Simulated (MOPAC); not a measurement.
# C8H10O (2,6-Dimethylphenol): AM1, part 2 of 2

MOPAC 23.2.5. Earlier steps stand in the parts before.

**3. The doublet cation: a single-point energy at AM1**

Contents of job.mop:

```
AM1 DISP UHF CHARGE=1 1SCF THREADS=1 AUX(PRECISION=6)
C8H10O, AM1

C      2.574790 1    -0.602587 1    -0.125652 1
C      1.190385 1    -0.172029 1    -0.419644 1
C      0.820076 1     0.284308 1    -1.684979 1
C     -0.490476 1     0.685929 1    -1.942375 1
C     -1.449100 1     0.635875 1    -0.934910 1
C     -1.116932 1     0.184356 1     0.347079 1
C     -2.143752 1     0.134714 1     1.412613 1
C      0.208388 1    -0.217724 1     0.593760 1
O      0.638197 1    -0.677339 1     1.819631 1
H      3.228669 1    -0.515011 1    -1.026660 1
H      2.578486 1    -1.666244 1     0.222601 1
H      3.003927 1     0.025124 1     0.695615 1
H      1.573609 1     0.326241 1    -2.486114 1
H     -0.766408 1     1.043165 1    -2.944942 1
H     -2.481606 1     0.954088 1    -1.144391 1
H     -2.270824 1    -0.912099 1     1.788745 1
H     -1.849242 1     0.786420 1     2.273998 1
H     -3.133547 1     0.488751 1     1.033157 1
H     -0.112651 1    -0.665305 1     2.430102 1
```

On the command line:

```
$ mopac job.mop
```

job.out:

```text
MOPAC v23.2.5
AM1 CALCULATION RESULTS

 *  AM1        - The AM1 Hamiltonian to be used
 *  UHF        - UNRESTRICTED HARTREE-FOCK CALCULATION
 *
 *
 *
 *                 CHARGE ON SYSTEM = +1
 *
 *
 *
 *  1SCF       - DO 1 SCF AND THEN STOP
 *  THREADS=1  - MULTI-THREADING NOT USED
 *  AUX        - OUTPUT AUXILIARY INFORMATION
 *  DISP       - PRINT DISPERSION AND HYDROGEN BOND ENERGIES
AM1 DISP UHF CHARGE=1 1SCF THREADS=1 AUX(PRECISION=6)
 C8H10O, AM1

   ATOM   CHEMICAL          X               Y               Z
  NUMBER   SYMBOL      (ANGSTROMS)     (ANGSTROMS)     (ANGSTROMS)

     1       C          2.57479000  *  -0.60258700  *  -0.12565200  *
     2       C          1.19038500  *  -0.17202900  *  -0.41964400  *
     3       C          0.82007600  *   0.28430800  *  -1.68497900  *
     4       C         -0.49047600  *   0.68592900  *  -1.94237500  *
     5       C         -1.44910000  *   0.63587500  *  -0.93491000  *
     6       C         -1.11693200  *   0.18435600  *   0.34707900  *
     7       C         -2.14375200  *   0.13471400  *   1.41261300  *
     8       C          0.20838800  *  -0.21772400  *   0.59376000  *
     9       O          0.63819700  *  -0.67733900  *   1.81963100  *
    10       H          3.22866900  *  -0.51501100  *  -1.02666000  *
    11       H          2.57848600  *  -1.66624400  *   0.22260100  *
    12       H          3.00392700  *   0.02512400  *   0.69561500  *
    13       H          1.57360900  *   0.32624100  *  -2.48611400  *
    14       H         -0.76640800  *   1.04316500  *  -2.94494200  *
    15       H         -2.48160600  *   0.95408800  *  -1.14439100  *
    16       H         -2.27082400  *  -0.91209900  *   1.78874500  *
    17       H         -1.84924200  *   0.78642000  *   2.27399800  *
    18       H         -3.13354700  *   0.48875100  *   1.03315700  *
    19       H         -0.11265100  *  -0.66530500  *   2.43010200  *

          CARTESIAN COORDINATES

    NO.       ATOM           X           Y           Z

     1         C          2.5748     -0.6026     -0.1257
     2         C          1.1904     -0.1720     -0.4196
     3         C          0.8201      0.2843     -1.6850
     4         C         -0.4905      0.6859     -1.9424
     5         C         -1.4491      0.6359     -0.9349
     6         C         -1.1169      0.1844      0.3471
     7         C         -2.1438      0.1347      1.4126
     8         C          0.2084     -0.2177      0.5938
     9         O          0.6382     -0.6773      1.8196
    10         H          3.2287     -0.5150     -1.0267
    11         H          2.5785     -1.6662      0.2226
    12         H          3.0039      0.0251      0.6956
    13         H          1.5736      0.3262     -2.4861
    14         H         -0.7664      1.0432     -2.9449
    15         H         -2.4816      0.9541     -1.1444
    16         H         -2.2708     -0.9121      1.7887
    17         H         -1.8492      0.7864      2.2740
    18         H         -3.1335      0.4888      1.0332
    19         H         -0.1127     -0.6653      2.4301

           Empirical Formula: C8 H10 O  =    19 atoms

      MOLECULAR POINT GROUP   :   Cs

          UHF CALCULATION, NO. OF ALPHA ELECTRONS =   24
                           NO. OF BETA  ELECTRONS =   23

 -------------------------------------------------------------------------------
 AM1 DISP UHF CHARGE=1 1SCF THREADS=1 AUX(PRECISION=6)
 C8H10O, AM1

     1SCF WAS SPECIFIED, SO BFGS WAS NOT USED
     SCF FIELD WAS ACHIEVED

                              AM1 CALCULATION

          FINAL HEAT OF FORMATION =        156.93487 KCAL/MOL =     656.61548 KJ/MOL

          TOTAL ENERGY            =     -33996.89790 KCAL/MOL = ELECTRONIC ENERGY + CORE-CORE REPULSION
          ENERGY OF ATOMS         =      34153.83277 KCAL/MOL
                              SUM =        156.93487 KCAL/MOL
          DISPERSION ENERGY       =          0.00000 KCAL/MOL
                              SUM =        156.93487 KCAL/MOL = FINAL HEAT OF FORMATION

          TOTAL ENERGY            =      -1474.24502 EV
          ELECTRONIC ENERGY       =      -6898.36932 EV
          CORE-CORE REPULSION     =       5424.12429 EV
          COSMO AREA              =        163.08 SQUARE ANGSTROMS
          COSMO VOLUME            =        160.84 CUBIC ANGSTROMS

          IONIZATION POTENTIAL    =         14.556066 EV
          ALPHA SOMO LUMO (EV)    =        -14.556 -5.612
          BETA  SOMO LUMO (EV)    =        -14.680 -7.874
          NO. OF ALPHA ELECTRONS  =         24
          NO. OF BETA  ELECTRONS  =         23
          MOLECULAR WEIGHT        =        122.1664         POINT GROUP:  Cs

          MOLECULAR DIMENSIONS (Angstroms)

            Atom       Atom       Distance
            H    18    H    10     6.76226
            H    19    H    14     5.62554
            H    16    H    12     1.81826

          SCF CALCULATIONS        =          1

          WALL-CLOCK TIME         =      0.059 SECONDS
          COMPUTATION TIME        =      0.057 SECONDS

   ATOM   CHEMICAL          X               Y               Z
  NUMBER   SYMBOL      (ANGSTROMS)     (ANGSTROMS)     (ANGSTROMS)

     1       C          2.57479000  *  -0.60258700  *  -0.12565200  *
     2       C          1.19038500  *  -0.17202900  *  -0.41964400  *
     3       C          0.82007600  *   0.28430800  *  -1.68497900  *
     4       C         -0.49047600  *   0.68592900  *  -1.94237500  *
     5       C         -1.44910000  *   0.63587500  *  -0.93491000  *
     6       C         -1.11693200  *   0.18435600  *   0.34707900  *
     7       C         -2.14375200  *   0.13471400  *   1.41261300  *
     8       C          0.20838800  *  -0.21772400  *   0.59376000  *
     9       O          0.63819700  *  -0.67733900  *   1.81963100  *
    10       H          3.22866900  *  -0.51501100  *  -1.02666000  *
    11       H          2.57848600  *  -1.66624400  *   0.22260100  *
    12       H          3.00392700  *   0.02512400  *   0.69561500  *
    13       H          1.57360900  *   0.32624100  *  -2.48611400  *
    14       H         -0.76640800  *   1.04316500  *  -2.94494200  *
    15       H         -2.48160600  *   0.95408800  *  -1.14439100  *
    16       H         -2.27082400  *  -0.91209900  *   1.78874500  *
    17       H         -1.84924200  *   0.78642000  *   2.27399800  *
    18       H         -3.13354700  *   0.48875100  *   1.03315700  *
    19       H         -0.11265100  *  -0.66530500  *   2.43010200  *

                             CARTESIAN COORDINATES

   1    C        2.574790000    -0.602587000    -0.125652000
   2    C        1.190385000    -0.172029000    -0.419644000
   3    C        0.820076000     0.284308000    -1.684979000
   4    C       -0.490476000     0.685929000    -1.942375000
   5    C       -1.449100000     0.635875000    -0.934910000
   6    C       -1.116932000     0.184356000     0.347079000
   7    C       -2.143752000     0.134714000     1.412613000
   8    C        0.208388000    -0.217724000     0.593760000
   9    O        0.638197000    -0.677339000     1.819631000
  10    H        3.228669000    -0.515011000    -1.026660000
  11    H        2.578486000    -1.666244000     0.222601000
  12    H        3.003927000     0.025124000     0.695615000
  13    H        1.573609000     0.326241000    -2.486114000
  14    H       -0.766408000     1.043165000    -2.944942000
  15    H       -2.481606000     0.954088000    -1.144391000
  16    H       -2.270824000    -0.912099000     1.788745000
  17    H       -1.849242000     0.786420000     2.273998000
  18    H       -3.133547000     0.488751000     1.033157000
  19    H       -0.112651000    -0.665305000     2.430102000

           Empirical Formula: C8 H10 O  =    19 atoms

      MOLECULAR POINT GROUP   :   Cs

          ALPHA EIGENVALUES
 -46.60526 -43.33668 -39.64073 -37.18076 -32.98112 -32.18125 -28.18153 -27.11044
 -24.48836 -22.63457 -21.51437 -21.20801 -20.42521 -19.77973 -18.99083 -18.93575
 -18.57434 -18.21418 -17.29273 -17.20240 -17.13108 -16.95723 -15.02595 -14.55607
  -5.61161  -4.75723  -3.02953  -2.72044  -2.03425  -1.73227  -1.20117  -1.07451
  -0.84328  -0.49238  -0.42493  -0.13133  -0.08663   0.02558   0.20800   0.30075
   0.32967   0.46086   0.52685   0.60068   0.67401   0.93821

           BETA EIGENVALUES
 -46.15008 -42.96400 -39.50320 -36.71842 -32.75642 -32.32877 -27.93284 -26.89412
 -24.41745 -22.53004 -21.08554 -20.46944 -20.29983 -19.67914 -18.93581 -18.54373
 -18.18927 -18.08440 -17.27567 -17.07231 -16.92071 -16.55799 -14.67996  -7.87403
  -4.49976  -4.20396  -2.69944  -2.39512  -1.87202  -1.57802  -1.08959  -0.94455
  -0.79335  -0.43716  -0.38989  -0.07575  -0.05072   0.06124   0.27849   0.38517
   0.38941   0.46094   0.55362   0.63193   0.74060   0.95154

              NET ATOMIC CHARGES AND DIPOLE CONTRIBUTIONS

  ATOM NO.   TYPE          CHARGE      No. of ELECS.   s-Pop       p-Pop
    1          C          -0.215305        4.2153     1.22001     2.99529
    2          C           0.011729        3.9883     1.21286     2.77541
    3          C          -0.131613        4.1316     1.22784     2.90377
    4          C           0.006662        3.9933     1.23437     2.75897
    5          C          -0.080247        4.0802     1.22938     2.85086
    6          C          -0.087219        4.0872     1.21281     2.87441
    7          C          -0.225719        4.2257     1.21917     3.00655
    8          C           0.205708        3.7943     1.22494     2.56935
    9          O          -0.123535        6.1235     1.86384     4.25969
   10          H           0.129103        0.8709     0.87090
   11          H           0.138371        0.8616     0.86163
   12          H           0.138618        0.8614     0.86138
   13          H           0.193546        0.8065     0.80645
   14          H           0.190964        0.8090     0.80904
   15          H           0.190772        0.8092     0.80923
   16          H           0.121904        0.8781     0.87810
   17          H           0.122073        0.8779     0.87793
   18          H           0.140243        0.8598     0.85976
   19          H           0.273947        0.7261     0.72605
 DIPOLE           X         Y         Z       TOTAL
 POINT-CHG.    -0.623     0.270    -0.390     0.783
 HYBRID        -0.591     0.035     0.392     0.710
 SUM           -1.215     0.305     0.002     1.252

          ATOMIC ORBITAL ELECTRON POPULATIONS

     Atom    s        px        py        pz
    1  C   1.22001   0.88655   1.04261   1.06614
    2  C   1.21286   0.96714   0.90399   0.90429
    3  C   1.22784   0.97511   0.96437   0.96429
    4  C   1.23437   0.91521   0.83686   1.00690
    5  C   1.22938   1.02406   0.92802   0.89879
    6  C   1.21281   0.91898   0.96977   0.98566
    7  C   1.21917   0.99013   1.05009   0.96633
    8  C   1.22494   0.92504   0.78819   0.85611
    9  O   1.86384   1.39701   1.66967   1.19301
   10  H   0.87090
   11  H   0.86163
   12  H   0.86138
   13  H   0.80645
   14  H   0.80904
   15  H   0.80923
   16  H   0.87810
   17  H   0.87793
   18  H   0.85976
   19  H   0.72605

                    (SZ)    =    0.500000
                    (S**2)  =    0.882391

          ATOMIC ORBITAL SPIN POPULATIONS

    Atom   Total    s     px     py     pz
         Atomic
    1  C -0.0247 -0.003 -0.016 -0.001 -0.005
    2  C  0.3441  0.019  0.027  0.263  0.035
    3  C -0.3302 -0.021 -0.040 -0.228 -0.041
    4  C  0.4818  0.027  0.050  0.353  0.052
    5  C -0.2034 -0.014 -0.025 -0.134 -0.031
    6  C  0.2169  0.012  0.010  0.168  0.027
    7  C -0.0180 -0.002 -0.006 -0.001 -0.009
    8  C  0.2858  0.010  0.014  0.241  0.020
    9  O  0.1869  0.005  0.009  0.161  0.013
   10  H  0.0009  0.001
   11  H  0.0205  0.021
   12  H  0.0208  0.021
   13  H  0.0164  0.016
   14  H -0.0258 -0.026
   15  H  0.0100  0.010
   16  H  0.0118  0.012
   17  H  0.0118  0.012
   18  H  0.0005  0.001
   19  H -0.0060 -0.006

 *                    *
 * JOB ENDED NORMALLY *
 *                    *

 TOTAL JOB TIME:             0.07 SECONDS

 == MOPAC DONE ==
```

It took 0.1 s on 1 thread of AMD EPYC 7R43 (Zen 3), shared host.

**4. What came out**

What follows sums up all 2 parts.

At AM1:

```
                                          quantity                  value
                     run 2, AM1: heat of formation         -36.2 kcal/mol
            run 2, AM1: lowest harmonic wavenumber  126i cm⁻¹ (imaginary)
           run 2, AM1: highest harmonic wavenumber              3457 cm⁻¹
                      doublet cation: total energy           -54.17751 Eh
        doublet cation: HOMO energy (over α and β)              -14.56 eV
        doublet cation: LUMO energy (over α and β)               -7.87 eV
                 doublet cation: heat of formation         156.9 kcal/mol
                              doublet cation: ⟨S²⟩                  0.882
vertical ionisation energy (to the doublet cation)               8.376 eV
```

What this shows: Removing an electron at fixed nuclei costs 8.38 eV (808 kJ/mol). 1 mode is imaginary (lowest 126i cm⁻¹): a first-order saddle point. ⟨S²⟩ (doublet cation) is 0.88 where a pure doublet has 0.75: the reference is spin-contaminated.
